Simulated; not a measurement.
# C2H9F2NOSi2: molecular dynamics, part 2 of 2

The plan is to follow the molecule's vibrations and see whether its bonds hold. The start is relaxed first. Runs: 150 steps of 0.25 fs under a Nosé-Hoover thermostat at 200 K; 150 steps of 0.5 fs at constant energy, with velocities drawn for 200 K. SMILES of the start: CN(C)[Si](F)(F)O[SiH3].

RKS PBE0-D4/STO-3G. Earlier steps stand in the parts before.

**8. Run 2**

150 steps of 0.5 fs at constant energy, with velocities drawn for 200 K, starting from the last frame of an earlier run, with new velocities.

The input, input.yaml:

```yaml
crystal:
  periodic: [false, false, false]
  atoms:
    - { symbol: Si, position_ang: [0.034716, 0.266817, -0.028123] }
    - { symbol: "N", position_ang: [0.181144, -0.239199, 1.628901] }
    - { symbol: C, position_ang: [-0.985306, -0.771928, 2.371013] }
    - { symbol: H, position_ang: [-1.607834, -1.32739, 1.670472] }
    - { symbol: H, position_ang: [-0.636608, -1.406465, 3.184799] }
    - { symbol: H, position_ang: [-1.590261, 0.028157, 2.790496] }
    - { symbol: C, position_ang: [1.127687, 0.467946, 2.517876] }
    - { symbol: H, position_ang: [1.356378, -0.191818, 3.336994] }
    - { symbol: H, position_ang: [2.015861, 0.712554, 1.904812] }
    - { symbol: H, position_ang: [0.734584, 1.42512, 2.93038] }
    - { symbol: O, position_ang: [1.302562, -0.097543, -0.995493] }
    - { symbol: Si, position_ang: [2.335245, -1.413236, -0.642531] }
    - { symbol: H, position_ang: [1.526859, -2.585129, -0.38719] }
    - { symbol: H, position_ang: [3.100574, -1.596651, -1.852467] }
    - { symbol: H, position_ang: [3.180949, -1.193058, 0.518014] }
    - { symbol: F, position_ang: [-0.125554, 1.86563, -0.245357] }
    - { symbol: F, position_ang: [-1.242737, -0.491772, -0.678092] }
basis:
  gaussian: { orbitals: STO-3G }
hamiltonian:
  xc: pbe0
  dispersion: d4
md:
  timestep: 0.5
  n_steps: 150
  ensemble: nve
  temperature: 200.0
  initial_velocities: maxwell_boltzmann
  seed: 831954
```

Command:

```bash
$ dft run input.yaml --threads 1 --pin off --max-ram 2048MiB --backend cpu --events-out ev --progress --plain --runs-dir out
```

Log, cut to the lines that bear on the results:

```text
Warning: RAYON_NUM_THREADS=1 ignored (pool sized by the plan → 1); use --threads N
[...]
Functional definition: PBE0
[...]
831 factors; integrals over basis functions are off by at most 1.2e-5 eV
[...]
mean field -26597.44653618 eV, -977.4381318077 hartree, gradient 4.6e-5 eV, S^2 0.000000; 0 other end points of the search recorded, 0 dependent functions left out
[...]
reference -26597.44655661 eV, -977.4381325587 hartree; 41, 41 occupied and 16, 16 virtual orbitals, 831 factors
md step     0: t =     0.00 fs  T =   200.0 K  F+E_penalty+E_count = -26597.83921470 eV  E_kin = 0.387780 eV  conserved = -26597.45143470 eV  (22 SCF iters)
[...]
md step    18: t =     9.00 fs  T =   160.2 K  F+E_penalty+E_count = -26597.76117749 eV  E_kin = 0.310527 eV  conserved = -26597.45065027 eV  (26 SCF iters)
[...]
md step    36: t =    18.00 fs  T =   163.6 K  F+E_penalty+E_count = -26597.76804043 eV  E_kin = 0.317129 eV  conserved = -26597.45091129 eV  (26 SCF iters)
[...]
md step    54: t =    27.00 fs  T =   120.4 K  F+E_penalty+E_count = -26597.68377675 eV  E_kin = 0.233520 eV  conserved = -26597.45025693 eV  (25 SCF iters)
[...]
md step    72: t =    36.00 fs  T =   148.2 K  F+E_penalty+E_count = -26597.73804187 eV  E_kin = 0.287320 eV  conserved = -26597.45072160 eV  (21 SCF iters)
md step    73: t =    36.50 fs  T =   154.2 K  F+E_penalty+E_count = -26597.74976268 eV  E_kin = 0.299007 eV  conserved = -26597.45075585 eV  (22 SCF iters)
```

**9. The log goes on: dynamics from the last frame of an earlier run**

The log, continued, cut to the lines that bear on the results:

```text
md step    74: t =    37.00 fs  T =   161.2 K  F+E_penalty+E_count = -26597.76331683 eV  E_kin = 0.312462 eV  conserved = -26597.45085520 eV  (22 SCF iters)
[...]
md step    93: t =    46.50 fs  T =   111.6 K  F+E_penalty+E_count = -26597.66621431 eV  E_kin = 0.216441 eV  conserved = -26597.44977359 eV  (21 SCF iters)
[...]
md step   112: t =    56.00 fs  T =   144.9 K  F+E_penalty+E_count = -26597.73155911 eV  E_kin = 0.280940 eV  conserved = -26597.45061874 eV  (27 SCF iters)
[...]
md step   131: t =    65.50 fs  T =    90.4 K  F+E_penalty+E_count = -26597.62542674 eV  E_kin = 0.175320 eV  conserved = -26597.45010659 eV  (21 SCF iters)
[...]
md step   149: t =    74.50 fs  T =   154.6 K  F+E_penalty+E_count = -26597.75146351 eV  E_kin = 0.299827 eV  conserved = -26597.45163655 eV  (26 SCF iters)
[...]
Atom 7 at     1.501113    -0.080072     3.243006 Å, force     0.034123    -0.812432     0.915949 eV/Å
Atom 8 at     2.056905     0.738224     1.858453 Å, force    -0.212261     0.452889    -0.430958 eV/Å
Atom 9 at     0.704874     1.443347     2.889493 Å, force     0.487100    -0.400984    -0.596760 eV/Å
Atom 10 at     1.402808    -0.128784    -0.965141 Å, force    -1.029211     0.381166     0.188420 eV/Å
Atom 11 at     2.410419    -1.431510    -0.656173 Å, force     0.447050    -0.352610    -0.241037 eV/Å
Atom 12 at     1.764503    -2.716343    -0.791451 Å, force    -0.166616    -0.047198     0.038922 eV/Å
Atom 13 at     3.478024    -1.360168    -1.621868 Å, force    -0.052889     0.034936    -0.187940 eV/Å
Atom 14 at     3.049027    -1.366338     0.622753 Å, force     0.016046     0.017388     0.512107 eV/Å
Atom 15 at    -0.183714     1.815191    -0.138563 Å, force     0.225585    -0.159782    -0.328757 eV/Å
Atom 16 at    -1.367791    -0.393471    -0.586295 Å, force    -0.441497    -0.700587    -0.464006 eV/Å
Dipole moment:     0.058536    -0.167900     0.160771 e Å
```

Run time: 15 min. Hardware: 1 thread of Arm Neoverse V1, shared host; peak memory 0.17 GiB.

**10. The trajectory**

The trajectory, every 8 steps (energies from step 0):

```
time (fs)  T (K)  potential energy change (meV/atom)  total energy change (meV/atom)
      0.0    200                                 0.0                            0.00
      4.0    151                                 5.7                            0.06
      8.0    171                                 3.3                            0.03
     12.0    162                                 4.4                            0.03
     16.0    135                                 7.5                            0.06
     20.0    174                                 2.9                           -0.01
     24.0    155                                 5.2                            0.00
     28.0    116                                 9.6                            0.06
     32.0    123                                 8.8                            0.05
     36.0    148                                 6.0                            0.04
     40.0    140                                 6.9                            0.02
     44.0    141                                 6.7                           -0.02
     48.0    148                                 6.0                            0.04
     52.0    130                                 8.0                            0.09
     56.0    145                                 6.3                            0.05
     60.0    123                                 8.8                            0.04
     64.0    118                                 9.3                            0.00
     68.0    145                                 6.3                            0.00
     72.0    105                                10.9                            0.10
     75.0    152                                 5.5                            0.01
```

time (fs), T (K) and a bar:
```
      0.0        200 ##############################
      3.5        151 ###############
      6.5        177 #######################
     10.0        155 #################
     13.0        162 ###################
     16.5        137 ###########
     19.5        181 ########################
     23.0        135 ###########
     26.0        141 ############
     29.5        130 #########
     32.5        125 ########
     36.0        148 ###############
     39.0        169 #####################
     42.5        105 ##
     45.5        127 ########
     49.0        182 #########################
     52.0        130 #########
     55.5        147 ##############
     58.5        151 ###############
     62.0        107 ##
     65.0         99 
     68.5        159 ##################
     71.5        105 ##
     75.0        152 ################
```

**11. Frames from the trajectory**

Extended XYZ, with forces in eV/Å:

```xyz
17
time_fs=12.5 T=163 dE=0.0729
Si    0.030    0.259   -0.028   -0.365    0.914   -0.483
N     0.198   -0.318    1.615    0.192    0.191    0.343
C    -0.988   -0.747    2.400    0.333    0.185   -0.544
H    -1.731   -1.171    1.727   -0.333   -0.305   -0.279
H    -0.689   -1.497    3.129    0.139   -0.580    0.353
H    -1.468    0.055    2.972   -0.154    0.543    0.083
C     1.088    0.491    2.475    1.674   -1.256    1.009
H     1.496   -0.084    3.365   -0.910    0.198   -0.802
H     2.028    0.774    1.962   -0.552    0.337   -0.348
H     0.581    1.360    2.885   -0.144    0.909    0.213
O     1.337   -0.151   -0.935   -1.023    1.533   -0.299
Si    2.337   -1.398   -0.662    1.685   -1.553    0.315
H     1.673   -2.671   -0.486   -0.126   -0.032    0.020
H     3.209   -1.491   -1.809   -0.060   -0.037   -0.113
H     3.206   -1.183    0.477   -0.109    0.017    0.105
F    -0.125    1.891   -0.259    0.031   -1.065    0.360
F    -1.265   -0.467   -0.674   -0.279    0.002    0.066
17
time_fs=25.0 T=159 dE=0.0802
Si    0.002    0.281   -0.040    0.190   -1.800    0.616
N     0.224   -0.371    1.615   -0.232    0.860   -0.258
C    -0.993   -0.730    2.402   -0.692   -0.512    0.363
H    -1.841   -1.069    1.755    0.621    0.481    0.080
H    -0.797   -1.609    3.075    0.132    0.765   -0.235
H    -1.338    0.132    3.035    0.004   -0.641   -0.342
C     1.086    0.516    2.464   -0.442   -0.092    0.269
H     1.445   -0.084    3.333    0.221    0.508   -0.407
H     1.905    0.922    1.856    0.503   -0.378    0.078
H     0.567    1.422    2.862   -0.115   -0.456    0.023
O     1.335   -0.113   -0.906    0.912   -0.730   -0.515
Si    2.394   -1.439   -0.671   -0.759    1.096    0.120
H     1.740   -2.725   -0.572   -0.100   -0.010    0.033
H     3.264   -1.447   -1.824    0.031   -0.014    0.018
H     3.160   -1.183    0.529    0.163   -0.199    0.015
F    -0.127    1.859   -0.248   -0.265    1.032    0.113
F    -1.310   -0.441   -0.664   -0.172    0.089    0.027
17
time_fs=37.5 T=168 dE=0.0622
Si   -0.011    0.239   -0.034    1.099    0.440   -0.526
N     0.226   -0.353    1.612   -0.315    0.226    0.324
C    -0.999   -0.719    2.387   -0.242    0.190   -0.098
H    -1.801   -0.919    1.634    0.262   -0.386    0.698
H    -0.793   -1.606    3.048   -0.398    0.539   -0.571
H    -1.358    0.124    3.044    0.249   -0.572   -0.425
C     1.089    0.528    2.443   -0.755    1.327   -0.984
H     1.502   -0.002    3.278    0.516   -0.770    1.046
H     1.923    0.903    1.818   -0.138    0.059    0.270
H     0.500    1.401    2.856    0.689   -0.500   -0.316
O     1.381   -0.113   -0.914   -0.205   -0.228    0.262
Si    2.429   -1.445   -0.669   -0.802    0.442   -0.096
H     1.708   -2.698   -0.644   -0.041   -0.072   -0.050
H     3.318   -1.426   -1.806    0.026   -0.017   -0.004
H     3.220   -1.390    0.536    0.021    0.197    0.129
F    -0.145    1.871   -0.225   -0.058   -0.791    0.236
F    -1.368   -0.411   -0.652    0.094   -0.086    0.105
17
time_fs=50.0 T=180 dE=0.0381
Si    0.019    0.207   -0.050   -0.446    0.840   -0.457
N     0.203   -0.304    1.613    0.187    0.175   -0.515
C    -1.013   -0.708    2.339    0.168   -0.112    0.625
H    -1.811   -1.018    1.671   -0.276   -0.023   -0.699
H    -0.824   -1.559    2.996    0.281   -0.468    0.346
H    -1.409    0.077    2.990   -0.200    0.536    0.146
C     1.105    0.548    2.423    1.188   -0.993    0.623
H     1.567   -0.024    3.267   -0.547    0.087   -0.269
H     1.990    0.878    1.841   -0.521    0.104   -0.221
H     0.616    1.418    2.868   -0.261    0.534    0.078
O     1.413   -0.130   -0.907   -0.851    0.646    0.026
Si    2.429   -1.433   -0.668    0.055   -0.503   -0.273
H     1.682   -2.667   -0.744    0.025   -0.167    0.136
H     3.369   -1.413   -1.762    0.019    0.054   -0.060
H     3.194   -1.395    0.552   -0.034    0.065    0.280
F    -0.167    1.839   -0.185    0.202   -0.753    0.006
F    -1.411   -0.385   -0.630    1.010   -0.022    0.228
17
time_fs=62.5 T=113 dE=0.1687
Si    0.031    0.209   -0.080   -0.553   -0.690    1.327
N     0.185   -0.244    1.593   -0.069   -0.431    0.690
C    -1.030   -0.708    2.328    1.133    0.152   -1.465
H    -1.704   -1.094    1.564   -0.559   -0.114   -0.225
H    -0.814   -1.530    3.006    0.247   -0.319    0.644
H    -1.518    0.103    2.855   -0.505    0.540    0.635
C     1.138    0.537    2.429   -0.540   -1.001   -0.001
H     1.488   -0.103    3.294    0.100    0.849   -0.895
H     1.934    0.880    1.760    0.755   -0.355    0.216
H     0.712    1.469    2.819   -0.435    0.249    0.528
O     1.393   -0.112   -0.906    0.734   -0.652   -0.848
Si    2.427   -1.440   -0.668   -0.671    0.605    0.022
H     1.747   -2.714   -0.717   -0.081   -0.058   -0.123
H     3.412   -1.353   -1.720    0.082   -0.069    0.031
H     3.016   -1.313    0.633    0.399   -0.086    0.242
F    -0.177    1.771   -0.147   -0.010    2.004   -0.429
F    -1.389   -0.366   -0.595   -0.026   -0.623   -0.349
17
time_fs=75.0 T=152 dE=0.0932
Si    0.026    0.200   -0.057    0.857    1.439   -0.229
N     0.173   -0.222    1.604    0.453   -0.338   -0.785
C    -1.021   -0.698    2.284   -0.605   -0.223    1.321
H    -1.705   -1.190    1.553    0.503   -0.023    0.384
H    -0.709   -1.395    3.103   -0.517    0.047   -0.523
H    -1.629    0.102    2.785    0.362   -0.146   -0.274
C     1.138    0.514    2.417   -0.360    0.831    0.700
H     1.501   -0.080    3.243    0.034   -0.812    0.916
H     2.057    0.738    1.859   -0.212    0.453   -0.431
H     0.705    1.443    2.889    0.487   -0.401   -0.597
O     1.403   -0.129   -0.965   -1.029    0.381    0.188
Si    2.410   -1.431   -0.656    0.447   -0.353   -0.241
H     1.764   -2.716   -0.791   -0.167   -0.047    0.039
H     3.478   -1.360   -1.622   -0.053    0.035   -0.188
H     3.049   -1.366    0.623    0.016    0.017    0.512
F    -0.184    1.815   -0.139    0.226   -0.160   -0.329
F    -1.368   -0.394   -0.586   -0.442   -0.701   -0.464
```

On run 2: The temperature starts at 200 K and averages 134 K in the second half, where it ranges from 87 to 186 K. The total energy strays from its start by at most 0.10 meV/atom, 0.6 % of the mean kinetic energy, so a step of 0.5 fs is short enough over this time. The bonding pattern survives the run.

**12. Results**

What follows sums up all 2 parts.

| quantity | value |
| --- | --- |
| relaxation of the start | 26 moves, 0.401 eV lower |
| run 1: length | 150 steps of 0.25 fs |
| run 1: temperature, first and last step | 200 and 108 K |
| run 1: temperature, second half | mean 89 K, from 71 to 113 K |
| run 1: potential energy, second half | +13 meV/atom from this run's first step |
| run 1: largest change of the conserved energy | 0.03 meV/atom |
| run 1: bonds formed or broken | 0 |
| run 2: length | 150 steps of 0.5 fs |
| run 2: temperature, first and last step | 200 and 152 K |
| run 2: temperature, second half | mean 134 K, from 87 to 186 K |
| run 2: potential energy, second half | +8 meV/atom from this run's first step |
| run 2: largest change of the total energy | 0.10 meV/atom |
| run 2: bonds formed or broken | 0 |

Mean temperatures of the second halves: 89 K, 134 K. No bond formed or broke in any run. A run of 75 fs with 17 atoms shows the motion but fixes no equilibrium value. The nuclei move classically, without zero-point motion, which matters most for hydrogen. The basis is very small, so the numbers are rough.
